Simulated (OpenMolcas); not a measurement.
**C2H5AlO (SMILES [CH3][Al]1[CH2][O]1): a chain of runs**

We compute a single-point energy (HF/ANO-R0), then the energy (CASSCF(2,2)/ANO-R1), then an energy scan (CASPT2(2,2)/ANO-R1), then an energy scan (SC-NEVPT2(2,2)/ANO-R1), then the energy along one coordinate (MC-PDFT[tPBE](2,2)/ANO-R1) of C2H5AlO. 

Program for the calculation: OpenMolcas 26.06.

### Step 1. Starting point

The species is C2H5AlO (9 atoms), meant as a singlet with charge 0. SMILES: `[CH3][Al]1[CH2][O]1`. The coordinates come from a PBE0-D4/def2-TZVP relaxation.

Bond lengths: C1–Al2 1.934 Å, Al2–C3 1.883 Å, Al2–O4 1.707 Å, C3–O4 1.488 Å, C1–H5 1.093 Å, C1–H6 1.091 Å, C1–H7 1.094 Å, C3–H8 1.091 Å, C3–H9 1.091 Å. Some angles: C1–Al2–C3 171.7°, C1–Al2–O4 139.6°, C3–Al2–O4 48.7°, Al2–C3–O4 59.5°, Al2–O4–C3 71.8°, Al2–C1–H5 110.3°, Al2–C1–H6 112.2°, Al2–C1–H7 110.1°, Al2–C3–H8 123.8°, Al2–C3–H9 123.8°.

### Step 2. The energy at HF/ANO-R0 (sfX2C) (run 1)

The input, struct.xyz:

```xyz
9

C     -0.670900     1.320200    -1.081500
Al     0.051300    -0.076700     0.044200
C      0.678700    -1.280200     1.349300
O      0.789300    -1.609500    -0.097900
H      0.039700     1.575000    -1.872100
H     -0.900200     2.226000    -0.517500
H     -1.591200     0.976800    -1.562100
H      0.038500    -1.980500     1.887700
H      1.653200    -1.197400     1.832800
```

The input, step1.inp:

```
&GATEWAY
Coord
struct.xyz
Basis
ANO-R0
Group
NoSym
&SEWARD
&SCF
PrOrbitals
0
&LOCALISATION
Occupied
Freeze
Pipek-Mezey
&LOCALISATION
FileOrb
$Project.LocOrb
Virtual
Pipek-Mezey
```

Started as:

```sh
$ export MOLCAS_MEM=1860
$ pymolcas step1.inp > step1.log
```

The program printed, cut to the lines that bear on the results:

```text
--- Start Module: gateway ---
[...]
--- Stop Module: gateway /rc=_RC_ALL_IS_WELL_ ---
[...]
      Basis functions           29
[...]
       Convergence after  14 Iterations
[...]
::    Total SCF energy                               -395.3162776496
[...]
      Total spin, S                                     0.0000000000
[...]
      Total electronic charge=   38.000000
      Total            charge=   -0.000000
[...]
      Dipole Moment (debye):
      Origin of the operator (angstrom)=    0.1852   -0.3572    0.0362
                   X= -9.7069E-01               Y=  1.9765E+00               Z= -6.7043E-01           Total=  2.3018E+00
      Quadrupole Moment (debye*angstrom):
[...]
--- Start Module: localisation ---
[...]
--- Stop Module: localisation /rc=_RC_ALL_IS_WELL_ ---
--- Start Module: localisation ---
[...]
--- Stop Module: localisation /rc=_RC_ALL_IS_WELL_ ---
[...]
```

Run time: 2.1 s. Hardware: 1 thread of Intel Xeon 6975P-C (Granite Rapids), shared host; peak memory 0.38 GiB.

### Step 3. The energy at CASSCF(2,2)/ANO-R1 (sfX2C, RICD fitting) (run 2)

struct.xyz is that of step 2.

The input, step2.inp:

```
&GATEWAY
  Coord
  struct.xyz
  Basis
  ANO-R0
  Group
  NoSym

&SEWARD

&RASSCF
  FileOrb
  $CurrDir/step1.LocOrb
  Alter
  2
  1 10 19
  1 20 22
  Spin
  1
  Nactel
  2 0 0
  Inactive
  18
  Ras2
  2
  OrbListing
  Nothing
>>> COPY $Project.RunFile RUNFIL1
>>> COPY $Project.RasOrb INPORB

&GATEWAY
  Coord
  struct.xyz
  Basis
  ANO-R1
  Group
  NoSym
  RICD

&SEWARD
>>> COPY $Project.RunFile RUNFIL2

&EXPBAS

&RASSCF
  FileOrb
  $Project.ExpOrb
  Spin
  1
  Nactel
  2 0 0
  Inactive
  18
  Ras2
  2
  OrbListing
  Nothing
  OrbAppear
  Compact
```

Started as:

```sh
$ export MOLCAS_MEM=1860
$ pymolcas step2.inp > step2.log
```

The program printed, cut to the lines that bear on the results:

```text
--- Start Module: gateway ---
[...]
      Basis functions           29
[...]
      Number of active orbitals                  2
[...]
      Spin quantum number                      0.0
[...]
      Active orbitals                            2
[...]
      Number of CSFs                             3
[...]
      Number of root(s) required                 1
[...]
      Convergence after 13 iterations
[...]
      printout of CI-coefficients larger than  0.05 for root  1
      energy=    -395.327139
      conf/sym  11     Coeff  Weight
             1  20   0.99561 0.99125
             3  02  -0.09357 0.00875
      Natural orbitals and occupation numbers for root  1
      sym 1:   1.982490   0.017510
      ************************************************************************************************************************
      *                                                    Final results                                                     *
[...]
::    RASSCF root number  1 Total energy:   -395.32713869
[...]
      Basis functions           85
[...]
      Convergence after 16 iterations
[...]
::    RASSCF root number  1 Total energy:   -395.94840049
[...]
      Total electronic charge=   38.000000
      Total            charge=   -0.000000
[...]
```

It took 6.3 s on 1 thread of Intel Xeon 6975P-C (Granite Rapids), shared host; peak memory 0.38 GiB.

### Step 4. The energy along one coordinate at CASPT2(2,2)/ANO-R1 (sfX2C, RICD fitting, ipea shift 0.25 Eh, pt2 variant SS) (run 3)

The input, step3.inp:

```
* C2H5AlO CASPT2
>>> COPY $CurrDir/step2.RasOrb $Project.RasOrb
>>> ForEach K in (1, 2, 3, 4, 5, 6, 7, 8, 9)
&GATEWAY
Coord
$CurrDir/point$K.xyz
Basis
ANO-R1
Group
NoSym
RICD
&SEWARD
&RASSCF
FileOrb
$Project.RasOrb
Spin
1
Nactel
2 0 0
Inactive
18
Ras2
2
OrbListing
Nothing
OrbAppear
Compact
&CASPT2
Imaginary
0.2
Frozen
8
>>> EndDo
```

Started as:

```sh
$ export MOLCAS_MEM=1860
$ pymolcas step3.inp > step3.log
```

The program printed:

```text
--- Start Module: gateway ---

                                              &GATEWAY

                       available to each process: 1.9 GB of memory, 1 thread

++    Symmetry information:
      ---------------------

                    Character Table for C1

                             E
                    a        1  x, y, xy, Rz, z, xz, Ry, yz, Rx, I
--

++    Basis set information:
      ----------------------

      Basis set label: C.ANO-R...3S2P1D.

      Electronic valence basis set:
      ------------------
      Associated Effective Charge   6.000000 au
      Associated Actual Charge      6.000000 au
      Nuclear Model: Finite nucleus - Gaussian distribution
        Gaussian exponent, Xi/bohr**(-2):  6.80775E+08

      Shell  nPrim  nBasis  Cartesian Spherical Contaminant
         s      12       3        X
         p       7       2        X
         d       3       1                 X

      Basis set label: AL.ANO-R...4S3P1D.

      Electronic valence basis set:
      ------------------
      Associated Effective Charge  13.000000 au
      Associated Actual Charge     13.000000 au
      Nuclear Model: Finite nucleus - Gaussian distribution
        Gaussian exponent, Xi/bohr**(-2):  4.43360E+08

      Shell  nPrim  nBasis  Cartesian Spherical Contaminant
         s      16       4        X
         p      11       3        X
         d       7       1                 X

      Basis set label: C.ANO-R...3S2P1D.

      Electronic valence basis set:
      ------------------
      Associated Effective Charge   6.000000 au
      Associated Actual Charge      6.000000 au
      Nuclear Model: Finite nucleus - Gaussian distribution
        Gaussian exponent, Xi/bohr**(-2):  6.80775E+08

      Shell  nPrim  nBasis  Cartesian Spherical Contaminant
         s      12       3        X
         p       7       2        X
         d       3       1                 X

      Basis set label: O.ANO-R...3S2P1D.

      Electronic valence basis set:
      ------------------
      Associated Effective Charge   8.000000 au
      Associated Actual Charge      8.000000 au
      Nuclear Model: Finite nucleus - Gaussian distribution
        Gaussian exponent, Xi/bohr**(-2):  5.86314E+08

      Shell  nPrim  nBasis  Cartesian Spherical Contaminant
         s      13       3        X
         p       8       2        X
         d       4       1                 X

      Basis set label: H.ANO-R...2S1P.

      Electronic valence basis set:
      ------------------
      Associated Effective Charge   1.000000 au
      Associated Actual Charge      1.000000 au
      Nuclear Model: Finite nucleus - Gaussian distribution
        Gaussian exponent, Xi/bohr**(-2):  2.12482E+09

      Shell  nPrim  nBasis  Cartesian Spherical Contaminant
         s       7       2        X
         p       4       1        X
--

++    Molecular structure info:
      -------------------------

                    ************************************************
                    **** Cartesian Coordinates / bohr, angstrom ****
                    ************************************************

     Center  Label                x              y              z                     x              y              z
        1      C1              -1.133762       2.542884      -2.192885             -0.599961       1.345636      -1.160425
        2      AL2              0.230998      -0.096875      -0.065621              0.122239      -0.051264      -0.034725
        3      C3               1.416612      -2.371160       2.400661              0.749639      -1.254764       1.270375
[... 5 lines of this table left out ...]
        9      H9               3.258151      -2.214691       3.314343              1.724139      -1.171964       1.753875

                    ***************************************
                    *    InterNuclear Distances / bohr    *
                    ***************************************

               1 C1            2 AL2           3 C3            4 O4            5 H5            6 H6
    1 C1       0.000000
    2 AL2      3.654607        0.000000
    3 C3       7.193949        3.558174        0.000000
    4 O4       6.459104        3.226019        2.812493        0.000000
[... 4 lines of this table left out ...]
    9 H9       8.500175        5.007290        2.061689        4.072240        9.166796        9.211989

               7 H7            8 H8            9 H9
    7 H7       0.000000
    8 H8       9.122244        0.000000
    9 H9       9.778967        3.392843        0.000000

                    *******************************************
                    *    InterNuclear Distances / angstrom    *
                    *******************************************

               1 C1            2 AL2           3 C3            4 O4            5 H5            6 H6
    1 C1       0.000000
    2 AL2      1.933935        0.000000
    3 C3       3.806874        1.882904        0.000000
    4 O4       3.418010        1.707136        1.488307        0.000000
[... 4 lines of this table left out ...]
    9 H9       4.498099        2.649744        1.090999        2.154937        4.850860        4.874775

               7 H7            8 H8            9 H9
    7 H7       0.000000
    8 H8       4.827283        0.000000
    9 H9       5.174807        1.795415        0.000000

[... 148 lines left out ...]
      Convergence after 11 iterations
[... 12 lines left out ...]
      conf/sym  11     Coeff  Weight
[... 14 lines left out ...]
      RASSCF energy for state  1                   -395.93712962
[... 42 lines left out ...]
      Dipole Moment (debye):
[... 109 lines left out ...]
      Imaginary shift                            0.20
[... 51 lines left out ...]
      Total energy:            -396.4604635296
[... 304 lines left out ...]
                                         RASSCF iterations: Energy and convergence statistics
[... 21 lines left out ...]
      energy=    -395.948398
[... 11 lines left out ...]
++    Final optimization conditions:
[... 17 lines left out ...]
      Von Neumann Entropy (Root   1) =  0.06925
[... 96 lines left out ...]
 ###    WARNING: User changed nr of frozen orbitals.                         ###
[... 89 lines left out ...]
      Reference energy:        -395.9483982570
[... 239 lines left out ...]
      Nuclear repulsion energy =  145.10105560
[... 89 lines left out ...]
      printout of CI-coefficients larger than  0.05 for root  1
[... 9 lines left out ...]
      *                                                    Final results                                                     *
[... 19 lines left out ...]
::    RASSCF root number  1 Total energy:   -395.94421305
[... 85 lines left out ...]
      Spin density orbitals for root   1 are written to the SPDORB.1 file
[... 99 lines left out ...]
  FINAL CASPT2 RESULT:
[... 26 lines left out ...]
::    CASPT2 Root  1     Total energy:   -396.46605457
[... 301 lines left out ...]
      Note: transformation to natural orbitals
[... 8 lines left out ...]
      Natural orbitals and occupation numbers for root  1
[... 20 lines left out ...]
      Final state energy(ies):
[... 87 lines left out ...]
      Natural orbitals for root   1 are written to the RASORB.1 file
[... 72 lines left out ...]
 Compute H0 matrices for state    1
[... 34 lines left out ...]
      Reference weight:           0.84673
[... 312 lines left out ...]
      Convergence after 12 iterations
[... 12 lines left out ...]
      conf/sym  11     Coeff  Weight
[... 14 lines left out ...]
      RASSCF energy for state  1                   -395.89020294
[... 42 lines left out ...]
      Dipole Moment (debye):
[... 109 lines left out ...]
      Imaginary shift                            0.20
[... 50 lines left out ...]
      Total energy:            -396.4085238118
[... 302 lines left out ...]
                                         RASSCF iterations: Energy and convergence statistics
[... 21 lines left out ...]
      energy=    -395.851606
[... 11 lines left out ...]
++    Final optimization conditions:
[... 17 lines left out ...]
      Von Neumann Entropy (Root   1) =  0.37707
[... 96 lines left out ...]
 ###    WARNING: User changed nr of frozen orbitals.                         ###
[... 87 lines left out ...]
      Reference energy:        -395.8516060676
[... 237 lines left out ...]
      Nuclear repulsion energy =  142.87137628
[... 89 lines left out ...]
      printout of CI-coefficients larger than  0.05 for root  1
[... 9 lines left out ...]
      *                                                    Final results                                                     *
[... 19 lines left out ...]
::    RASSCF root number  1 Total energy:   -395.81879032
[... 85 lines left out ...]
      Spin density orbitals for root   1 are written to the SPDORB.1 file
[... 97 lines left out ...]
  FINAL CASPT2 RESULT:
[... 26 lines left out ...]
::    CASPT2 Root  1     Total energy:   -396.33150055
[... 299 lines left out ...]
      Note: transformation to natural orbitals
[... 8 lines left out ...]
      Natural orbitals and occupation numbers for root  1
[... 20 lines left out ...]
      Final state energy(ies):
[... 87 lines left out ...]
      Natural orbitals for root   1 are written to the RASORB.1 file
[... 72 lines left out ...]
 Compute H0 matrices for state    1
[... 32 lines left out ...]
      Reference weight:           0.84749
[... 311 lines left out ...]
      Convergence after 12 iterations
[... 12 lines left out ...]
      conf/sym  11     Coeff  Weight
[... 14 lines left out ...]
      RASSCF energy for state  1                   -395.78630399
[... 42 lines left out ...]
      Dipole Moment (debye):
[... 26 lines left out ...]
      Total       -0.7195   0.9018  -0.5530  -0.6238  -0.0124   0.2616   0.2578   0.2436   0.2439
--

      Natural Bond Order analysis for root number:  1

++    Natural Bond Order analysis
      ---------------------------
      Based on LoProp computed density
      -------------------------------------------------------------------------------------
      Atom A       Atom B       Bond Order
      -------------------------------------------------------------------------------------
      NBO located      1.000 non-bonded electrons on atom C1
      NBO located      0.967 non-bonded electrons on atom C1
      NBO located      0.990 non-bonded electrons on atom AL2
      NBO located      1.000 non-bonded electrons on atom AL2
      NBO located      0.997 non-bonded electrons on atom AL2
      NBO located      0.999 non-bonded electrons on atom AL2
      NBO located      0.999 non-bonded electrons on atom AL2
      NBO located      0.999 non-bonded electrons on atom C3
      NBO located      0.938 non-bonded electrons on atom C3
      NBO located      0.999 non-bonded electrons on atom O4
      NBO located      0.914 non-bonded electrons on atom O4
      The remaining   10.506 electrons are to be considered as diffuse
--

--

      Average orbitals are written to the RASORB file
      Natural orbitals for root   1 are written to the RASORB.1 file
      Spin density orbitals for root   1 are written to the SPDORB.1 file

--- Stop Module: rasscf /rc=_RC_ALL_IS_WELL_ ---
--- Module rasscf spent 1 second ---

--- Start Module: caspt2 ---

                                              &CASPT2

                       available to each process: 1.9 GB of memory, 1 thread

 ###############################################################################
 ###    WARNING: User changed nr of frozen orbitals.                         ###
 ###############################################################################

++    Wave function specifications:
      -----------------------------

      Number of closed shell electrons          20
      Number of electrons in active shells       2
      Max number of holes in RAS1 space          0
      Max number of electrons in RAS3 space      0
      Number of inactive orbitals               10
      Number of active orbitals                  2
      Number of secondary orbitals              65
      Spin quantum number                      0.0
      State symmetry                             1
      Number of CSFs                             3
      Number of CASSCF root(s) available         1
      CASPT2 state passed to geometry opt.       1
      A file JOBMIX will be created
      This is a CASSCF or RASSCF reference function
--

++    Orbital specifications:
      -----------------------

      Symmetry species                           1
                                                 a
      Frozen orbitals                            8
      Inactive orbitals                         10
      Active orbitals                            2
      Secondary orbitals                        65
      Deleted orbitals                           0
      Number of basis functions                 85
--

++    CASPT2 specifications:
      ----------------------

      Type of calculation                        SS-CASPT2
      Fock operator                              state-specific
      IPEA shift                                 0.25
      Real shift                                 0.00
      Imaginary shift                            0.20
      The input orbitals will be transformed to quasi-canonical
--

--------------------------------------------------------------------------------
 Estimated memory requirements:
  POLY3 :                   250070
  RHS:                      509666
  SIGMA :                   485950
  PRPCTL:                        0
 Available workspace:    232485612

++ CASPT2 computation for group   1

********************************************************************************
 Multi-State initialization phase begins for group   1
--------------------------------------------------------------------------------
********************************************************************************
 Compute H0 matrices for state    1
--------------------------------------------------------------------------------
--------------------------------------------------------------------------------
 H0 matrices have been computed.

********************************************************************************
  CASPT2 EQUATION SOLUTION
--------------------------------------------------------------------------------

  Total nr of CASPT2 parameters:
   Before reduction:      323600
   After  reduction:      314025

 Variance of |WF0>:       1.7332933985

 The contributions to the second order correlation energy in atomic units.
-----------------------------------------------------------------------------------------------------------------------------
  IT.      VJTU        VJTI        ATVX        AIVX        VJAI        BVAT        BJAT        BJAI        TOTAL       RNORM
-----------------------------------------------------------------------------------------------------------------------------
   1    -0.000000   -0.000058   -0.000000   -0.006338   -0.007636   -0.000205   -0.032869   -0.457447   -0.504552    0.001387
   2    -0.000000   -0.000059   -0.000000   -0.006386   -0.007642   -0.000205   -0.032907   -0.457463   -0.504662    0.000174
   3    -0.000000   -0.000059   -0.000000   -0.006387   -0.007642   -0.000205   -0.032907   -0.457461   -0.504660    0.000031
   4    -0.000000   -0.000059   -0.000000   -0.006387   -0.007641   -0.000205   -0.032906   -0.457461   -0.504658    0.000004
-----------------------------------------------------------------------------------------------------------------------------

  FINAL CASPT2 RESULT:

      Reference energy:        -395.7863039879
      E2 (Non-variational):      -0.5046584006
      Shift correction:          -0.0030970497
      E2 (Variational):          -0.5077554503
      Total energy:            -396.2940594382
      Residual norm:              0.0000005767
      Reference weight:           0.84854

      Contributions to the CASPT2 correlation energy
      Active & Virtual Only:         -0.0002045393
      One Inactive Excited:          -0.0392924841
      Two Inactive Excited:          -0.4651613772

++ Denominators, etc.
--------------------------------------------------------------------------------------------------------------
 Report on small energy denominators, large coefficients, and large energy contributions.
CASE  SYMM ACTIVE-MIX  NON-ACTIVE INDICES          DENOMINATOR     RHS VALUE       COEFFICIENT     CONTRIBUTION
VJTU     1  Mu1.0001  In1.018                       0.23292442     -0.00000057      0.00235213     -0.00000000
ATVX     1  Mu1.0001  Se1.021                       0.29761403      0.00000174      0.00006574      0.00000000
BJAIP    1  Se1.024 In1.018 Se1.024 In1.018         0.99963007      0.03120068     -0.03030822     -0.00094564
--

   (Skipping property calculation,
    use PROP keyword to activate)
--

  Total CASPT2 energies:
::    CASPT2 Root  1     Total energy:   -396.29405944

  A NEW JOBIPH FILE NAMED 'JOBMIX' IS PREPARED.
********************************************************************************
--- Stop Module: caspt2 /rc=_RC_ALL_IS_WELL_ ---

>>> END FOREACH

.##################.
.# Happy landing! #.
.##################.

    Timing: Wall=40.13 User=35.70 System=4.11
```

Wall time 41 s (1 thread of Intel Xeon 6975P-C (Granite Rapids), shared host); peak memory 0.085 GiB.

The scan, from its lowest point:

| H5–C1 (Å) | energy (kJ/mol) |
| --- | --- |
| 0.984 | 27.8 |
| 1.093 | 0.0 |
| 1.202 | 13.1 |
| 1.366 | 69.1 |
| 1.585 | 164.1 |
| 1.858 | 272.6 |
| 2.186 | 366.4 |
| 2.624 | 433.1 |
| 3.279 | 464.7 |

(Part 1 of 3 ends here.)
